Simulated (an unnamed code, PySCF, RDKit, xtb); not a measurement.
**ZrI2Cl2: ranking a sample of isomers**

A sample of isomers of ZrI2Cl2 is drawn. Aim: find which of them has the lowest free energy at 298.15 K, then its properties. The sample is small against all isomers, and the most stable one of this formula need not be in it. One structure proposed beforehand is put among the starts (marked given), to see whether the search confirms or beats it.

The funnel: GFN2-xTB relaxations, single points with a density functional, relaxations at PBE0-D4/def2-SVP, harmonic vibrations (at GFN2-xTB), and a last energy at a higher level. All values are calculated.

1 further run of the same task is left out (it didn't finish).

## 1. Possible bonding patterns

Isomers were drawn by moving bonds and hydrogen atoms under normal valences; this is a sample, not all of them. O–O, O–halogen and N–halogen bonds and N–N–N chains are not drawn. That gives 1 candidate.

| label | SMILES | spin |
| --- | --- | --- |
| c242 | [Cl][Zr]([Cl])([I])[I] | singlet |

Candidates are built by distance geometry, with a force field where one applies, in up to four conformers (letters a to d). 6 more come from a given structure, shaken or with two atoms exchanged.

## 2. Cheap relaxation of all starts

All 8 starts are relaxed the same way. One of them, c373 (given structure shaken), in full:

File start.xyz:

```xyz
5
c373
Cl     1.067354    -0.429773     2.972997
Cl     2.264922    -0.946667    -1.281335
I     -2.128017    -1.152282    -2.046895
I      0.581665     2.879843    -0.411329
Zr    -0.163384    -0.069628     0.303270
```

The run is started by

```sh
$ xtb start.xyz --gfn 2 --opt
```

Output, shortened:

```text
* xtb version 6.7.1
[...]
          :  # basis functions                  50          :
[...]
          :  # electrons                        32          :
[...]
          :  Hamiltonian                  GFN2-xTB          :
[...]
          :  net charge                          0          :
          :  unpaired electrons                  0          :
[...]
   *** convergence criteria satisfied after 27 iterations ***
[...]
   *** GEOMETRY OPTIMIZATION CONVERGED AFTER 20 ITERATIONS ***
[...]
   *** convergence criteria satisfied after 3 iterations ***
[...]
         ::                     SUMMARY                     ::
         :::::::::::::::::::::::::::::::::::::::::::::::::::::
         :: total energy             -18.625286056094 Eh    ::
         :: gradient norm              0.000170810862 Eh/a0 ::
         :: HOMO-LUMO gap              2.491127684944 eV    ::
         ::.................................................::
         :: SCC energy               -18.674485633949 Eh    ::
         :: -> isotropic ES            0.047383407634 Eh    ::
         :: -> anisotropic ES         -0.012118281567 Eh    ::
         :: -> anisotropic XC         -0.026587981432 Eh    ::
         :: -> dispersion             -0.006677985826 Eh    ::
         :: repulsion energy           0.049199577855 Eh    ::
         :: add. restraining           0.000000000000 Eh    ::
         :: total charge               0.000000000000 e     ::
         :::::::::::::::::::::::::::::::::::::::::::::::::::::
[...]
        16        2.0000           -0.4580748             -12.4648 (HOMO)
        17                         -0.3665275              -9.9737 (LUMO)
[...]
     #   Z          covCN         q      C6AA      α(0)
     1  17 Cl       0.735    -0.357   110.410    16.072
     2  17 Cl       0.735    -0.357   110.424    16.073
     3  53 I        0.795    -0.204   386.793    33.952
     4  53 I        0.795    -0.204   386.778    33.951
     5  40 Zr       3.055     1.122   100.698    24.147
[...]
     #   Z sym  total        # sym  WBO       # sym  WBO       # sym  WBO
 ---------------------------------------------------------------------------
     1  17 Cl   1.150 --     5 Zr   1.032
     2  17 Cl   1.150 --     5 Zr   1.032
     3  53 I    1.232 --     5 Zr   1.099
     4  53 I    1.232 --     5 Zr   1.099
     5  40 Zr   4.262 --     4 I    1.099     3 I    1.099     1 Cl   1.032
                             2 Cl   1.032
 ---------------------------------------------------------------------------
[...]
molecular dipole:
                 x           y           z       tot (Debye)
 q only:       -0.358       0.280      -0.234
   full:        1.521      -1.199       0.973       5.509
molecular quadrupole (traceless):
[...]
          | TOTAL ENERGY              -18.625286056094 Eh   |
          | GRADIENT NORM               0.000170810862 Eh/α |
          | HOMO-LUMO GAP               2.491127684944 eV   |
           -------------------------------------------------
[...]
```

## 3. The minima found

8 of the 8 relaxations converged; 5 ended on a minimum already found. 3 distinct structures remain:

| label | start | SMILES after | spin | energy (kcal/mol) |
| --- | --- | --- | --- | --- |
| c299 | altered | [Cl][Zr]([Cl])([I])[I] | singlet | 0.0 |
| c906 | altered | [Cl][Zr]([Cl])([I])[I] | singlet | 29.1 |
| c798 | altered | [Cl][Zr]([Cl])([I])[I] | triplet | 69.3 |

GFN2-xTB has no spin polarisation, so it can't rank spin states and is rough for open shells.

## 4. Single points on the low minima

A choice of the minima (the low ones first, few conformers of a pattern, up to a cap) and the lowest that fell apart get a single point at r2SCAN-D4/def2-SVP on the tight-binding geometry, and one at HF/STO-3G for comparison. The first, c299:

File input.yaml:

```yaml
crystal:
  periodic: [false, false, false]
  atoms:
    - {symbol: Cl, position_ang: [-0.444038, -0.905292, 1.932195]}
    - {symbol: Cl, position_ang: [1.707741, -1.282008, -0.978035]}
    - {symbol: I, position_ang: [-2.226046, -0.250368, -1.745325]}
    - {symbol: I, position_ang: [0.695629, 2.598264, 0.046518]}
    - {symbol: Zr, position_ang: [0.010069, -0.083861, -0.113088]}
basis:
  gaussian: {orbitals: def2-SVP}
hamiltonian: {xc: {name: r2SCAN}, dispersion: d4}
scf: {lower_state_search: off}
output: {orbitals: {seedname: orbitals}}
```

The run is started by

```sh
$ dft run input.yaml --threads 2 --pin off --max-ram 5220MiB --events-out events.jsonl --progress --plain --runs-dir runs
```

Output, shortened:

```text
Warning: RAYON_NUM_THREADS=2 ignored (pool sized by the plan → 2); use --threads N
Functional definition: r2SCAN
  name "r2SCAN"
[...]
1300 factors; their error is unknown
[...]
mean field -42533.28039896 eV, -1563.0692245690 hartree, gradient 6.9e-6 eV, S^2 0.000000; 0 other end points of the search recorded, 0 dependent functions left out
reference -42533.28042292 eV, -1563.0692254494 hartree; 48, 48 occupied and 71, 71 virtual orbitals, 1300 factors
Total energy: -42533.34430097 eV, -1563.0715729245 hartree
Checks for a lower state left out: stability, starts, cluster_reference, orbital_swaps, neighbouring_geometries, increment
```

It took 3.3 s on 2 threads of Intel Xeon Platinum 8259CL at 2.50GHz (Skylake/Cascade Lake), shared host; peak memory 0.19 GiB.

Relative energies in kcal/mol, each column from its lowest structure that stays in one piece:

```csv
label,SMILES,spin,GFN2-xTB,HF/STO-3G,r2SCAN-D4/def2-SVP
c299,[Cl][Zr]([Cl])([I])[I],singlet,0.0,0.0,0.0
c906,[Cl][Zr]([Cl])([I])[I],singlet,29.1,61.9,37.7
c798,[Cl][Zr]([Cl])([I])[I],triplet,69.3,–,68.7
```

## 5. Refinement at PBE0-D4/def2-SVP

3 candidates are relaxed at PBE0-D4/def2-SVP (chosen among the lowest in one piece, with other spins of them). The first, c299:

input.yaml, as its differences from that of step 4:

```diff
@@ -9,5 +9,10 @@
 basis:
-  gaussian: {orbitals: def2-SVP}
-hamiltonian: {xc: {name: r2SCAN}, dispersion: d4}
-scf: {lower_state_search: off}
-output: {orbitals: {seedname: orbitals}}
+  gaussian:
+    orbitals: def2-SVP
+hamiltonian:
+  xc: {name: PBE0}
+  dispersion: d4
+scf:
+  lower_state_search: "off"
+relax:
+  f_tol: 0.006
```

The run is started by

```sh
$ dft run input.yaml --threads 2 --pin off --max-ram 5220MiB --events-out events.jsonl --progress --plain --runs-dir runs
```

Output, shortened:

```text
Warning: RAYON_NUM_THREADS=2 ignored (pool sized by the plan → 2); use --threads N
[...]
Functional definition: PBE0
  name "PBE0"
[...]
1433 factors; integrals over basis functions are off by at most 3.0e-4 eV
[...]
mean field -42519.79752940 eV, -1562.5737382516 hartree, gradient 4.7e-6 eV, S^2 0.000000; 0 other end points of the search recorded, 0 dependent functions left out
[...]
reference -42519.79758045 eV, -1562.5737401276 hartree; 48, 48 occupied and 71, 71 virtual orbitals, 1433 factors
relax step   1: F+E_penalty+E_count = -42520.04969060 eV  Δ(F+E_penalty+E_count) = +0.000e0 eV  max|allowed force component| = 1.830e0 eV/Å  Δτ_max = 0.0000 Å  (15 SCF iters, accepted)
[...]
relax step   4: F+E_penalty+E_count = -42520.20718134 eV  Δ(F+E_penalty+E_count) = -5.863e-4 eV  max|allowed force component| = 7.152e-3 eV/Å  Δτ_max = 0.0085 Å  (22 SCF iters, accepted)
[...]
relax step   5: F+E_penalty+E_count = -42520.20719593 eV  Δ(F+E_penalty+E_count) = -1.460e-5 eV  max|allowed force component| = 6.327e-4 eV/Å  Δτ_max = 0.0018 Å  (14 SCF iters, accepted)
Total energy: -42520.20724726 eV, -1562.5887951053 hartree
Atom 0 at    -0.506541    -0.870562     1.979098 Å, force    -0.000296     0.000057     0.000395 eV/Å
Atom 1 at     1.737596    -1.263341    -1.055872 Å, force     0.000291    -0.000046    -0.000400 eV/Å
Atom 2 at    -2.171928    -0.264802    -1.703317 Å, force    -0.000337     0.000184    -0.000273 eV/Å
Atom 3 at     0.693349     2.528595     0.053827 Å, force    -0.000063     0.000437    -0.000103 eV/Å
Atom 4 at    -0.009121    -0.053155    -0.131472 Å, force     0.000405    -0.000633     0.000381 eV/Å
Dipole moment:    -0.040188     0.065222    -0.038157 e Å
Checks for a lower state left out: stability, starts, cluster_reference, orbital_swaps, neighbouring_geometries, increment
```

Wall time 32 s (2 threads of Intel Xeon Platinum 8259CL at 2.50GHz (Skylake/Cascade Lake), shared host); peak memory 0.33 GiB.

Energy change by step (eV): 0.0000, -0.1455, -0.1569, -0.1575, -0.1575.

After the run. Bond lengths: Cl1–Zr5 2.317 Å, Cl2–Zr5 2.317 Å, I3–Zr5 2.682 Å, I4–Zr5 2.682 Å. Angles: Cl1–Zr5–Cl2 109.9°, Cl1–Zr5–I3 109.4°, Cl1–Zr5–I4 109.4°, Cl2–Zr5–I3 109.4°, Cl2–Zr5–I4 109.4°, I3–Zr5–I4 109.1°.

## 6. Ranking at PBE0-D4/def2-SVP

| label | spin | r2SCAN-D4/def2-SVP (kcal/mol) | PBE0-D4/def2-SVP, relaxed (kcal/mol) | time | note |
| --- | --- | --- | --- | --- | --- |
| c299 | singlet | 0.0 | 0.0 | 32 s |  |
| c906 | singlet | 37.7 | 0.0 | 53 s | same minimum as c299 |
| c798 | triplet | 68.7 | 58.1 | 2.4 min |  |

c299: Bond lengths: Cl1–Zr5 2.317 Å, Cl2–Zr5 2.317 Å, I3–Zr5 2.682 Å, I4–Zr5 2.682 Å. Angles: Cl1–Zr5–Cl2 109.9°, Cl1–Zr5–I3 109.4°, Cl1–Zr5–I4 109.4°, Cl2–Zr5–I3 109.4°, Cl2–Zr5–I4 109.4°, I3–Zr5–I4 109.1°.

c906: Bond lengths: Cl1–Zr5 2.318 Å, Cl2–Zr5 2.318 Å, I3–Zr5 2.682 Å, I4–Zr5 2.682 Å. Angles: Cl1–Zr5–Cl2 110.0°, Cl1–Zr5–I3 109.4°, Cl1–Zr5–I4 109.4°, Cl2–Zr5–I3 109.4°, Cl2–Zr5–I4 109.4°, I3–Zr5–I4 109.1°.

c798: Bond lengths: Cl1–Zr5 2.337 Å, Cl2–Zr5 2.337 Å, I3–Zr5 2.869 Å, I4–Zr5 2.869 Å. Angles: Cl1–Zr5–Cl2 119.7°, Cl1–Zr5–I3 114.5°, Cl1–Zr5–I4 114.6°, Cl2–Zr5–I3 114.6°, Cl2–Zr5–I4 114.5°, I3–Zr5–I4 68.3°.

## 7. Harmonic analysis of the finalists

The lowest few in one piece go on as finalists. In this search the thermal terms come from GFN2-xTB at its own nearest minimum. The first, c299:

File start.xyz:

```xyz
5
c299
Cl    -0.506541    -0.870562     1.979098
Cl     1.737596    -1.263341    -1.055872
I     -2.171928    -0.264802    -1.703317
I      0.693349     2.528595     0.053827
Zr    -0.009121    -0.053155    -0.131472
```

The run is started by

```sh
$ xtb start.xyz --gfn 2 --ohess tight
```

Output, shortened:

```text
* xtb version 6.7.1
[...]
          :  # basis functions                  50          :
[...]
          :  # electrons                        32          :
[...]
          :  Hamiltonian                  GFN2-xTB          :
[...]
          :  net charge                          0          :
          :  unpaired electrons                  0          :
[...]
   *** convergence criteria satisfied after 14 iterations ***
[...]
   *** GEOMETRY OPTIMIZATION CONVERGED AFTER 12 ITERATIONS ***
[...]
   *** convergence criteria satisfied after 3 iterations ***
[...]
         ::                     SUMMARY                     ::
         :::::::::::::::::::::::::::::::::::::::::::::::::::::
         :: total energy             -18.625286689430 Eh    ::
         :: gradient norm              0.000024847445 Eh/a0 ::
         :: HOMO-LUMO gap              2.491796086924 eV    ::
         ::.................................................::
         :: SCC energy               -18.674502526604 Eh    ::
         :: -> isotropic ES            0.047366411393 Eh    ::
         :: -> anisotropic ES         -0.012071809403 Eh    ::
         :: -> anisotropic XC         -0.026512125859 Eh    ::
         :: -> dispersion             -0.006677595378 Eh    ::
         :: repulsion energy           0.049215837174 Eh    ::
         :: add. restraining           0.000000000000 Eh    ::
         :: total charge              -0.000000000000 e     ::
         :::::::::::::::::::::::::::::::::::::::::::::::::::::
[...]
        16        2.0000           -0.4580563             -12.4643 (HOMO)
        17                         -0.3664843              -9.9725 (LUMO)
[...]
     #   Z          covCN         q      C6AA      α(0)
     1  17 Cl       0.735    -0.357   110.410    16.072
     2  17 Cl       0.735    -0.357   110.410    16.072
     3  53 I        0.795    -0.204   386.797    33.952
     4  53 I        0.795    -0.204   386.798    33.952
     5  40 Zr       3.055     1.122   100.699    24.147
[...]
          | TOTAL ENERGY              -18.625286689431 Eh   |
          | TOTAL ENTHALPY            -18.612223396563 Eh   |
          | TOTAL FREE ENERGY         -18.660374344857 Eh   |
          | GRADIENT NORM               0.000024867174 Eh/α |
[...]
```

## 8. Zero-point energy and free-energy terms

As xtb prints them, at 298.15 K, with its own treatment of low modes:

```
label                    SMILES     spin  lowest mode (cm⁻¹)  zero-point (kcal/mol)  G − E (kcal/mol)
 c299    [Cl][Zr]([Cl])([I])[I]  singlet                  34                    2.2             -22.0
 c798  [Cl][Zr]([Cl])([I])[I] ‡  triplet                  24                    1.7             -22.9
```

‡ marks the bonded skeleton alone, with all bonds drawn single: no Lewis structure was assigned that passes a check against the bond lengths.

## 9. The final energy

Each finalist gets a single point at CCSD(T)/def2-SVP + MP2/def2-TZVPP - MP2/def2-SVP.

c299, CCSD(T)/def2-SVP:

File input.yaml:

```yaml
crystal:
  periodic: [false, false, false]
  atoms:
    - {symbol: Cl, position_ang: [-0.506541, -0.870562, 1.979098]}
    - {symbol: Cl, position_ang: [1.737596, -1.263341, -1.055872]}
    - {symbol: I, position_ang: [-2.171928, -0.264802, -1.703317]}
    - {symbol: I, position_ang: [0.693349, 2.528595, 0.053827]}
    - {symbol: Zr, position_ang: [-0.009121, -0.053155, -0.131472]}
basis:
  gaussian:
    orbitals: def2-SVP
correlation:
  method: ccsd_t
  frozen_orbitals: {Zr: 0, Cl: 5, I: 4}
```

The run is started by

```sh
$ dft run input.yaml --threads 2 --pin off --max-ram 5220MiB --events-out events.jsonl --progress --plain --runs-dir runs
```

Output, shortened:

```text
Warning: RAYON_NUM_THREADS=2 ignored (pool sized by the plan → 2); use --threads N
Functional definition: HF
  name "HF"
[...]
1314 factors; integrals over basis functions are off by at most 6.9e-4 eV
[...]
mean field -42418.54911514 eV, -1558.8529276561 hartree, gradient 7.1e-6 eV, S^2 0.000000; 0 other end points of the search recorded, 0 dependent functions left out
18 core orbitals not correlated: weight in the atoms' cores, before any rotation towards them, 1.000 or more for the frozen orbitals, at most 0.000 for the correlated occupied ones
reference -42418.54911514 eV, -1558.8529276561 hartree; 30, 30 occupied and 71, 71 virtual orbitals, 1314 factors
second order -20.38045754 eV of doubles, -0.00000000 eV of singles
cycle   1  -20.23870233 eV  change    1.4e-1 eV  update   1.9e-1
[...]
cycle  10  -20.94924287 eV  change    1.7e-5 eV  update   1.8e-5
perturbative correction -0.79153796 eV, -0.0290884835 hartree
Total energy: -42440.28989597 eV, -1559.6518866153 hartree
```

Run time: 16 s. Hardware: 2 threads of Intel Xeon Platinum 8259CL at 2.50GHz (Skylake/Cascade Lake), shared host; peak memory 0.62 GiB.

## 10. c299 at MP2/def2-TZVPP

input.yaml, as its differences from that of step 9:

```diff
@@ -9,6 +9,3 @@
 basis:
-  gaussian:
-    orbitals: def2-SVP
-correlation:
-  method: ccsd_t
-  frozen_orbitals: {Zr: 0, Cl: 5, I: 4}
+  gaussian: {orbitals: def2-TZVPP}
+correlation: {method: mp2, frozen_orbitals: {Zr: 0, Cl: 5, I: 4}}
```

The run is started by

```sh
$ dft run input.yaml --threads 2 --pin off --max-ram 5220MiB --events-out events.jsonl --progress --plain --runs-dir runs
```

Output:

```text
Warning: RAYON_NUM_THREADS=2 ignored (pool sized by the plan → 2); use --threads N
Functional definition: HF
  name "HF"
  exchange = exact_x
  correlation = 0
1838 factors; integrals over basis functions are off by at most 5.9e-4 eV
mean field evaluation 1: about -42424.7199 eV, gradient 3.1e1 eV
mean field evaluation 2: about -42424.8535 eV, gradient 3.1e1 eV
mean field evaluation 4: about -42427.9425 eV, gradient 2.9e0 eV
mean field evaluation 8: about -42427.9840 eV, gradient 3.4e-1 eV
mean field evaluation 16: about -42427.9850 eV, gradient 1.5e-6 eV
mean field -42427.98499589 eV, -1559.1996898780 hartree, gradient 1.5e-6 eV, S^2 0.000000; 0 other end points of the search recorded, 0 dependent functions left out
18 core orbitals not correlated: weight in the atoms' cores, before any rotation towards them, 1.000 or more for the frozen orbitals, at most 0.000 for the correlated occupied ones
reference -42427.98499589 eV, -1559.1996898780 hartree; 30, 30 occupied and 192, 192 virtual orbitals, 1838 factors
second order -46.79537072 eV of doubles, -0.00000000 eV of singles
Total energy: -42474.78036662 eV, -1560.9193880331 hartree
```

It took 17 s on 2 threads of Intel Xeon Platinum 8259CL at 2.50GHz (Skylake/Cascade Lake), shared host; peak memory 0.8 GiB.

## 11. c798 at CCSD(T)/def2-SVP

File input.yaml:

```yaml
crystal:
  periodic: [false, false, false]
  atoms:
    - {symbol: Cl, position_ang: [-0.260026, -0.557668, 2.531814]}
    - {symbol: Cl, position_ang: [0.204414, 2.588993, 0.037405]}
    - {symbol: I, position_ang: [-1.546193, -1.073532, -1.632706]}
    - {symbol: I, position_ang: [1.653030, -1.316044, -1.345183]}
    - {symbol: Zr, position_ang: [-0.001225, 0.284551, 0.367269]}
basis:
  gaussian:
    orbitals: def2-SVP
magnetization:
  spin_polarized: true
  initial_magnetization: 2
correlation:
  method: ccsd_t
  frozen_orbitals: {Zr: 0, Cl: 5, I: 4}
scf:
  omitted_lower_state_checks: [cluster_reference]
```

The run is started by

```sh
$ dft run input.yaml --threads 2 --pin off --max-ram 5220MiB --events-out events.jsonl --progress --plain --runs-dir runs
```

Output, shortened:

```text
Warning: RAYON_NUM_THREADS=2 ignored (pool sized by the plan → 2); use --threads N
Functional definition: HF
  name "HF"
[...]
1315 factors; integrals over basis functions are off by at most 8.8e-4 eV
[...]
mean field -42416.59473366 eV, -1558.7811054613 hartree, gradient 2.4e-6 eV, S^2 2.019837; 10 other end points of the search recorded, 0 dependent functions left out
18 core orbitals not correlated: weight in the atoms' cores, before any rotation towards them, 1.000 or more for the frozen orbitals, at most 0.000 for the correlated occupied ones
reference -42416.59473366 eV, -1558.7811054613 hartree; 31, 29 occupied and 70, 72 virtual orbitals, 1315 factors
second order -19.27205987 eV of doubles, -0.00000000 eV of singles
cycle   1  -19.69354554 eV  change   -4.2e-1 eV  update   1.4e-1
[...]
cycle  13  -20.26888205 eV  change   -1.7e-5 eV  update   3.2e-5
perturbative correction -0.63375849 eV, -0.0232901949 hartree
Total energy: -42437.49737419 eV, -1559.5492633327 hartree
Checks for a lower state left out: cluster_reference
```

Run time: 3.5 min. Hardware: 2 threads of Intel Xeon Platinum 8259CL at 2.50GHz (Skylake/Cascade Lake), shared host; peak memory 2 GiB.

## 12. Putting it together

Energies in kcal/mol from c299; G adds the thermal terms to the CCSD(T)/def2-SVP + MP2/def2-TZVPP - MP2/def2-SVP energy. The columns left of the relaxed level are at the tight-binding geometries.

```
label                    SMILES     spin  r2SCAN-D4/def2-SVP  PBE0-D4/def2-SVP  HF/def2-SVP  MP2/def2-SVP  CCSD(T)/def2-SVP + MP2/def2-TZVPP - MP2/def2-SVP     G  share at equilibrium     T1
 c299    [Cl][Zr]([Cl])([I])[I]  singlet                 0.0               0.0          0.0           0.0                                               0.0   0.0               100.0 %  0.016
 c798  [Cl][Zr]([Cl])([I])[I] ‡  triplet                68.7              58.1         45.1          70.6                                              64.1  63.2               < 0.1 %  0.016
```

‡ marks the bonded skeleton alone, with all bonds drawn single: no Lewis structure was assigned that passes a check against the bond lengths.

Lowest found: c299, `[Cl][Zr]([Cl])([I])[I]`, a singlet. Bond lengths: Cl1–Zr5 2.317 Å, Cl2–Zr5 2.317 Å, I3–Zr5 2.682 Å, I4–Zr5 2.682 Å. Angles: Cl1–Zr5–Cl2 109.9°, Cl1–Zr5–I3 109.4°, Cl1–Zr5–I4 109.4°, Cl2–Zr5–I3 109.4°, Cl2–Zr5–I4 109.4°, I3–Zr5–I4 109.1°.

```xyz
5

Cl   -0.5065   -0.8706    1.9791
Cl    1.7376   -1.2633   -1.0559
I    -2.1719   -0.2648   -1.7033
I     0.6933    2.5286    0.0538
Zr   -0.0091   -0.0532   -0.1315
```

(Part 1 of 2 ends here.)
